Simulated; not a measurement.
# C₂HBO with the probe Na+: a probe moved round a molecule

Aim: map the energy of C₂HBO (SMILES B=C=C=O) with the probe Na+ over two coordinates, and find its wells, ridges and stiffness.

Method: RKS PBE-D4/def2-TZVP; program: unnamed code.

### 1 Where the work starts

SMILES `B=C=C=O`, 5 atoms, charge 0, spin multiplicity 1.

Atoms are counted from 1 here; the program's logs count them from 0.

Bond lengths: B1–C2 1.363 Å, B1–H5 1.190 Å, C2–C3 1.301 Å, C3–O4 1.176 Å. Angles: C2–B1–H5 179.8°, B1–C2–C3 179.8°, C2–C3–O4 180.0°.

Geometry (Å):

```
B    -0.7325    1.0407   -0.4046
C     0.0141   -0.0214    0.0104
C     0.7277   -1.0365    0.4030
O     1.3722   -1.9538    0.7573
H    -1.3814    1.9710   -0.7661
```

This geometry comes from a loose relaxation at PBE in a small basis, which is not shown.

### 2 The minimum at this level

Input file input.yaml:

```yaml
crystal:
  periodic: [false, false, false]
  atoms:
    - { symbol: B, position_ang: [-0.732511, 1.040745, -0.404589] }
    - { symbol: C, position_ang: [0.014058, -0.021414, 0.010358] }
    - { symbol: C, position_ang: [0.727655, -1.036519, 0.402978] }
    - { symbol: O, position_ang: [1.372167, -1.953849, 0.757339] }
    - { symbol: H, position_ang: [-1.38137, 1.971036, -0.766087] }
basis:
  gaussian: { orbitals: def2-TZVP }
hamiltonian:
  xc: pbe
  dispersion: d4
output:
  forces: true
relax:
  f_tol: 0.003
  max_steps: 120
```

Launch:

```
dft run input.yaml --threads 1 --pin off --max-ram 2560MiB --backend cpu --events-out ev --progress --plain --runs-dir out
```

The log of the run, shortened:

```text
Warning: RAYON_NUM_THREADS=1 ignored (pool sized by the plan → 1); use --threads N
[...]
Functional definition: PBE
[...]
724 factors; their error is unknown
[...]
mean field -4807.83693723 eV, -176.6847485741 hartree, gradient 8.7e-6 eV, S^2 0.000000; 0 other end points of the search recorded, 0 dependent functions left out
[...]
reference -4807.83697254 eV, -176.6847498719 hartree; 13, 13 occupied and 117, 117 virtual orbitals, 724 factors
relax step   1: F+E_penalty+E_count = -4807.91177129 eV  Δ(F+E_penalty+E_count) = +0.000e0 eV  max|allowed force component| = 3.330e-1 eV/Å  Δτ_max = 0.0000 Å  (28 SCF iters, accepted)
[...]
relax step   3: F+E_penalty+E_count = -4807.92308273 eV  Δ(F+E_penalty+E_count) = -4.327e-4 eV  max|allowed force component| = 4.962e-3 eV/Å  Δτ_max = 0.0051 Å  (33 SCF iters, accepted)
[...]
relax step   4: F+E_penalty+E_count = -4807.92308433 eV  Δ(F+E_penalty+E_count) = -1.598e-6 eV  max|allowed force component| = 2.484e-3 eV/Å  Δτ_max = 0.0002 Å  (20 SCF iters, accepted)
724 factors; their error is unknown
mean field -4807.84793000 eV, -176.6851525510 hartree, gradient 4.5e-5 eV, S^2 0.000000; 1 other end points of the search recorded, 0 dependent functions left out
[...]
reference -4807.84796523 eV, -176.6851538457 hartree; 13, 13 occupied and 117, 117 virtual orbitals, 724 factors
Total energy: -4807.92311956 eV, -176.6879157165 hartree
Atom 0 at    -0.726348     1.033904    -0.401692 Å, force     0.002105     0.002484     0.002256 eV/Å
Atom 1 at     0.012848    -0.019263     0.008979 Å, force    -0.000372    -0.001116    -0.002193 eV/Å
Atom 2 at     0.720449    -1.026597     0.398851 Å, force    -0.000104    -0.000227     0.000119 eV/Å
Atom 3 at     1.362470    -1.940447     0.752562 Å, force    -0.000076    -0.000063     0.000572 eV/Å
Atom 4 at    -1.369420     1.952402    -0.758700 Å, force    -0.001552    -0.001077    -0.000753 eV/Å
Dipole moment:    -0.212006     0.301931    -0.117611 e Å
```

Run time: 18 s. Hardware: 1 thread of Arm Neoverse N1, shared host; peak memory 0.17 GiB.

Step by step:

| step | energy from step 1 (eV) | largest force component (eV/Å) |
| --- | --- | --- |
| 1 | 0.0000 | 0.3330 |
| 2 | -0.0109 | 0.0741 |
| 3 | -0.0113 | 0.0050 |
| 4 | -0.0113 | 0.0025 |

Close pairs (by a distance rule), those that changed most:

| bond | before (Å) | after (Å) | change (Å) |
| --- | --- | --- | --- |
| B1–H5 | 1.190 | 1.177 | -0.014 |
| B1–C2 | 1.363 | 1.351 | -0.012 |
| C2–C3 | 1.301 | 1.291 | -0.010 |
| C3–O4 | 1.176 | 1.172 | -0.004 |

### 3 Plan of the scan

The probe is moved over the plane through the molecule's long axis and the normal of its main plane (x and y are the axes of that plane, centred on the molecule).

- x of the probe's Na atom: 25 values from −6.48 to 6.48 Å
- z of the probe's Na atom: 13 values from −3.24 to 3.24 Å

Nothing else is relaxed (molecule and probe rigid). Energies count from molecule and probe far apart, each relaxed in its own basis (no counterpoise correction). Points are written as (first, second).

The probe Na+ moves over a plane: the plane through the molecule's long axis and the normal of its main plane. The molecule is turned into the frame of its main axes, as the inputs below show.

Of the runs on the grid, 2 are shown in the steps below; the others differ only in the two coordinates.

### 4 The run at (−3.78 Å, 1.08 Å)

Input file input.yaml:

```yaml
crystal:
  periodic: [false, false, false]
  atoms:
    - { symbol: B, position_ang: [1.951496, -0.00086, 0.0] }
    - { symbol: C, position_ang: [0.60086, 0.001208, 1.2e-05] }
    - { symbol: C, position_ang: [-0.690425, 0.00026, -2.5e-05] }
    - { symbol: O, position_ang: [-1.861931, -0.000608, 1.3e-05] }
    - { symbol: H, position_ang: [3.1282, -0.002091, 0.001425] }
    - { symbol: Na, position_ang: [-3.78, 0.0, 1.08] }
total_charge: 1
basis:
  gaussian: { orbitals: def2-TZVP }
hamiltonian:
  xc: pbe
  dispersion: d4
output:
  forces: true
```

Launch:

```
dft run input.yaml --threads 1 --pin off --max-ram 2560MiB --backend cpu --events-out ev --progress --plain --runs-dir out
```

The log of the run, shortened:

```text
Warning: RAYON_NUM_THREADS=1 ignored (pool sized by the plan → 1); use --threads N
[...]
[... 1 set-up line as earlier in the session ...]
[...]
1001 factors; their error is unknown
[...]
mean field -9215.93339399 eV, -338.6793054453 hartree, gradient 4.4e-5 eV, S^2 0.000000; 0 other end points of the search recorded, 0 dependent functions left out
[...]
reference -9215.93345269 eV, -338.6793076024 hartree; 18, 18 occupied and 144, 144 virtual orbitals, 1001 factors
Total energy: -9216.02960769 eV, -338.6828412334 hartree
Atom 0 at     1.951496    -0.000860     0.000000 Å, force     0.792252     0.000964    -0.018881 eV/Å
Atom 1 at     0.600860     0.001208     0.000012 Å, force    -2.098583    -0.001940    -0.001183 eV/Å
Atom 2 at    -0.690425     0.000260    -0.000025 Å, force     3.216375     0.002010    -0.084138 eV/Å
Atom 3 at    -1.861931    -0.000608     0.000013 Å, force    -1.772153    -0.000422     0.126336 eV/Å
Atom 4 at     3.128200    -0.002091     0.001425 Å, force    -0.030840    -0.000531     0.002207 eV/Å
Atom 5 at    -3.780000     0.000000     1.080000 Å, force    -0.107050    -0.000081    -0.024340 eV/Å
Dipole moment:    -1.407452    -0.000401     0.661450 e Å
```

It took 7.1 s on 1 thread of Arm Neoverse N1, shared host; peak memory 0.17 GiB.

On the map this point reads −19.3 kcal/mol.

### 5 The run at (4.86 Å, 2.70 Å)

input.yaml, as its differences from that of step 4:

```diff
@@ -8,3 +8,3 @@
     - { symbol: H, position_ang: [3.1282, -0.002091, 0.001425] }
-    - { symbol: Na, position_ang: [-3.78, 0.0, 1.08] }
+    - { symbol: Na, position_ang: [4.86, 0.0, 2.7] }
 total_charge: 1
```

Launch:

```
dft run input.yaml --threads 1 --pin off --max-ram 2560MiB --backend cpu --events-out ev --progress --plain --runs-dir out
```

The log of the run, shortened:

```text
Warning: RAYON_NUM_THREADS=1 ignored (pool sized by the plan → 1); use --threads N
[...]
[... 1 set-up line as earlier in the session ...]
[...]
1001 factors; their error is unknown
[...]
mean field -9215.07916157 eV, -338.6479129826 hartree, gradient 1.3e-5 eV, S^2 0.000000; 0 other end points of the search recorded, 0 dependent functions left out
[...]
reference -9215.07921086 eV, -338.6479147942 hartree; 18, 18 occupied and 144, 144 virtual orbitals, 1001 factors
Total energy: -9215.20144999 eV, -338.6524069991 hartree
Atom 0 at     1.951496    -0.000860     0.000000 Å, force    -0.528702     0.002352    -0.025121 eV/Å
Atom 1 at     0.600860     0.001208     0.000012 Å, force     0.969144    -0.002560     0.107888 eV/Å
Atom 2 at    -0.690425     0.000260    -0.000025 Å, force    -1.199732    -0.000424    -0.031499 eV/Å
Atom 3 at    -1.861931    -0.000608     0.000013 Å, force     0.714138     0.000969     0.008131 eV/Å
Atom 4 at     3.128200    -0.002091     0.001425 Å, force     0.138835    -0.000394    -0.007840 eV/Å
Atom 5 at     4.860000     0.000000     2.700000 Å, force    -0.093683     0.000058    -0.051560 eV/Å
Dipole moment:     3.446980    -0.000315     1.760054 e Å
```

Run time: 6.8 s. Hardware: 1 thread of Arm Neoverse N1, shared host; peak memory 0.16 GiB.

That is −0.23 kcal/mol from the zero.

### 6 The map

228 points were computed, 2 more follow by symmetry, and 95 have no value (skipped by design, atoms too close, or no result). Energies in kcal/mol, from molecule and probe far apart, each relaxed in its own basis (no counterpoise correction); the table lists every other line.

| z of the probe's Na atom (Å) ↓, x of the probe's Na atom (Å) → | −6.48 | −5.40 | −4.32 | −3.24 | −2.16 | −1.08 | 0.00 | 1.08 | 2.16 | 3.24 | 4.32 | 5.40 | 6.48 |
| --- | --- | --- | --- | --- | --- | --- | --- | --- | --- | --- | --- | --- | --- |
| 3.24 | −2.9 | −4.1 | −5.9 | −7.8 | −8.6 | −8.7 | −9.8 | −9.8 | −6.9 | −3.4 | −0.6 | 1.0 | 1.5 |
| 2.70 | −3.4 | −5.0 | −8.0 | −11.5 | −11.6 | −9.7 | −10.6 | −10.4 | −6.8 | −4.7 | −1.6 | 0.7 | 1.6 |
| 2.16 | −3.8 | −6.1 | −10.7 | −15.4 | −11.9 | −4.7 | −2.4 | −0.5 | 1.6 | −1.3 | −2.2 | 0.4 | 1.6 |
| 1.62 | −4.3 | −7.3 | −13.8 | −16.9 | – | – | – | – | – | 23.5 | 0.8 | 0.0 | 1.6 |
| 1.08 | −4.6 | −8.4 | −16.5 | – | – | – | – | – | – | – | 12.5 | −0.1 | 1.6 |
| 0.54 | −4.9 | −9.1 | −18.2 | – | – | – | – | – | – | – | – | 0.3 | 1.5 |
| 0.00 | −5.0 | −9.4 | −18.8 | – | – | – | – | – | – | – | – | 0.7 | 1.5 |
| −0.54 | −4.9 | −9.1 | −18.2 | – | – | – | – | – | – | – | – | 0.3 | 1.5 |
| −1.08 | −4.6 | −8.4 | −16.5 | – | – | – | – | – | – | – | 12.4 | −0.1 | 1.6 |
| −1.62 | −4.3 | −7.3 | −13.8 | −16.9 | – | – | – | – | – | 23.3 | 0.8 | 0.0 | 1.6 |
| −2.16 | −3.8 | −6.1 | −10.7 | −15.4 | −11.9 | −4.7 | −2.4 | −0.5 | 1.6 | −1.3 | −2.2 | 0.4 | 1.6 |
| −2.70 | −3.4 | −5.0 | −7.9 | −11.5 | −11.6 | −9.7 | −10.6 | −10.3 | −6.8 | −4.7 | −1.6 | 0.7 | 1.6 |
| −3.24 | −2.9 | −4.1 | −5.9 | −7.8 | −8.6 | −8.7 | −9.8 | −9.8 | −6.9 | −3.4 | −0.6 | 1.0 | 1.5 |

The charge on the probe (e) at each point:

| z of the probe's Na atom (Å) ↓, x of the probe's Na atom (Å) → | −6.48 | −5.40 | −4.32 | −3.24 | −2.16 | −1.08 | 0.00 | 1.08 | 2.16 | 3.24 | 4.32 | 5.40 | 6.48 |
| --- | --- | --- | --- | --- | --- | --- | --- | --- | --- | --- | --- | --- | --- |
| 3.24 | 1.00 | 1.00 | 0.99 | 0.97 | 0.96 | 0.93 | 0.90 | 0.88 | 0.89 | 0.93 | 0.97 | 0.99 | 1.00 |
| 2.70 | 1.00 | 0.99 | 0.98 | 0.95 | 0.92 | 0.87 | 0.81 | 0.80 | 0.82 | 0.86 | 0.93 | 0.98 | 1.00 |
| 2.16 | 1.00 | 0.99 | 0.97 | 0.92 | 0.90 | 0.87 | 0.84 | 0.89 | 0.91 | 0.82 | 0.87 | 0.97 | 0.99 |
| 1.62 | 1.00 | 0.99 | 0.95 | 0.92 | – | – | – | – | – | 1.00 | 0.81 | 0.95 | 0.99 |
| 1.08 | 1.00 | 0.98 | 0.94 | – | – | – | – | – | – | – | 0.91 | 0.93 | 0.99 |
| 0.54 | 1.00 | 0.98 | 0.94 | – | – | – | – | – | – | – | – | 0.93 | 0.99 |
| 0.00 | 1.00 | 0.98 | 0.94 | – | – | – | – | – | – | – | – | 0.94 | 0.99 |
| −0.54 | 1.00 | 0.98 | 0.94 | – | – | – | – | – | – | – | – | 0.93 | 0.99 |
| −1.08 | 1.00 | 0.98 | 0.94 | – | – | – | – | – | – | – | 0.91 | 0.93 | 0.99 |
| −1.62 | 1.00 | 0.99 | 0.95 | 0.92 | – | – | – | – | – | 1.00 | 0.81 | 0.95 | 0.99 |
| −2.16 | 1.00 | 0.99 | 0.97 | 0.92 | 0.90 | 0.87 | 0.84 | 0.89 | 0.91 | 0.82 | 0.87 | 0.97 | 0.99 |
| −2.70 | 1.00 | 0.99 | 0.98 | 0.95 | 0.92 | 0.87 | 0.81 | 0.80 | 0.82 | 0.86 | 0.93 | 0.98 | 1.00 |
| −3.24 | 1.00 | 1.00 | 0.99 | 0.97 | 0.96 | 0.93 | 0.90 | 0.88 | 0.89 | 0.93 | 0.97 | 0.99 | 1.00 |

On the same grid, largest force on an atom (eV/Å):

```
z of the probe's Na atom (Å) ↓, x of the probe's Na atom (Å) →  −6.48  −5.40  −4.32  −3.24  −2.16  −1.08  0.00  1.08  2.16  3.24  4.32  5.40  6.48
                                                          3.24   0.77   0.99   1.29   1.60   1.59   0.86  0.66  1.30  1.54  1.41  1.16  0.91  0.71
                                                          2.70   0.85   1.14   1.58   2.13   2.39   1.41  0.77  1.71  2.00  1.76  1.38  1.04  0.79
                                                          2.16   0.93   1.30   1.90   2.80   3.23   2.86  1.97  2.19  2.46  2.14  1.62  1.17  0.86
                                                          1.62   1.00   1.44   2.22   3.45      –      –     –     –     –  4.71  1.85  1.30  0.92
                                                          1.08   1.06   1.56   2.49      –      –      –     –     –     –     –  2.51  1.41  0.98
                                                          0.54   1.10   1.63   2.66      –      –      –     –     –     –     –     –  1.48  1.01
                                                          0.00   1.11   1.66   2.73      –      –      –     –     –     –     –     –  1.51  1.02
                                                         −0.54   1.10   1.63   2.66      –      –      –     –     –     –     –     –  1.48  1.01
                                                         −1.08   1.06   1.56   2.49      –      –      –     –     –     –     –  2.49  1.41  0.98
                                                         −1.62   1.00   1.44   2.22   3.45      –      –     –     –     –  4.69  1.85  1.30  0.92
                                                         −2.16   0.93   1.30   1.90   2.80   3.23   2.86  1.97  2.19  2.46  2.14  1.62  1.17  0.86
                                                         −2.70   0.85   1.14   1.58   2.13   2.39   1.41  0.77  1.71  2.00  1.76  1.38  1.04  0.79
                                                         −3.24   0.77   0.99   1.29   1.60   1.59   0.87  0.66  1.30  1.54  1.42  1.16  0.91  0.71
```

### 7 Summary of results

| quantity | value |
| --- | --- |
| lowest point | (−3.78 Å, 1.08 Å) [nearest 1 O at 2.20 Å], −19.3 kcal/mol |
| highest computed point (blank points may lie higher) | (3.24 Å, 1.62 Å), 42.8 kcal/mol above the lowest |
| charge on the probe (e) | 0.80 at (0.54 Å, −2.70 Å) to 1.00 at (3.24 Å, −1.62 Å); 0.93 at the lowest point |
| largest force on an atom (eV/Å) | 0.66 at (0.00 Å, 3.24 Å) to 4.71 at (3.24 Å, 1.62 Å); 3.22 at the lowest point |
| time for the whole task | 27 min on 1 thread, shared host |

**Reading.** The lowest computed point is at (−3.78 Å, 1.08 Å) [nearest 1 O at 2.20 Å], −19.3 kcal/mol from molecule and probe far apart, each relaxed in its own basis (no counterpoise correction). The grid is coarse, so the lowest point of the scanned range may lie between grid points; coordinates that were held can hide deeper minima. The highest computed point, (3.24 Å, 1.62 Å) [nearest 1 H at 1.62 Å], lies 42.8 kcal/mol above the lowest. Between some neighbouring points the energy changes steeply, from close contacts of the rigid frames or a change of state; the map doesn't tell which. No counterpoise correction was made, so wells between separate parts tend to come out somewhat too deep.
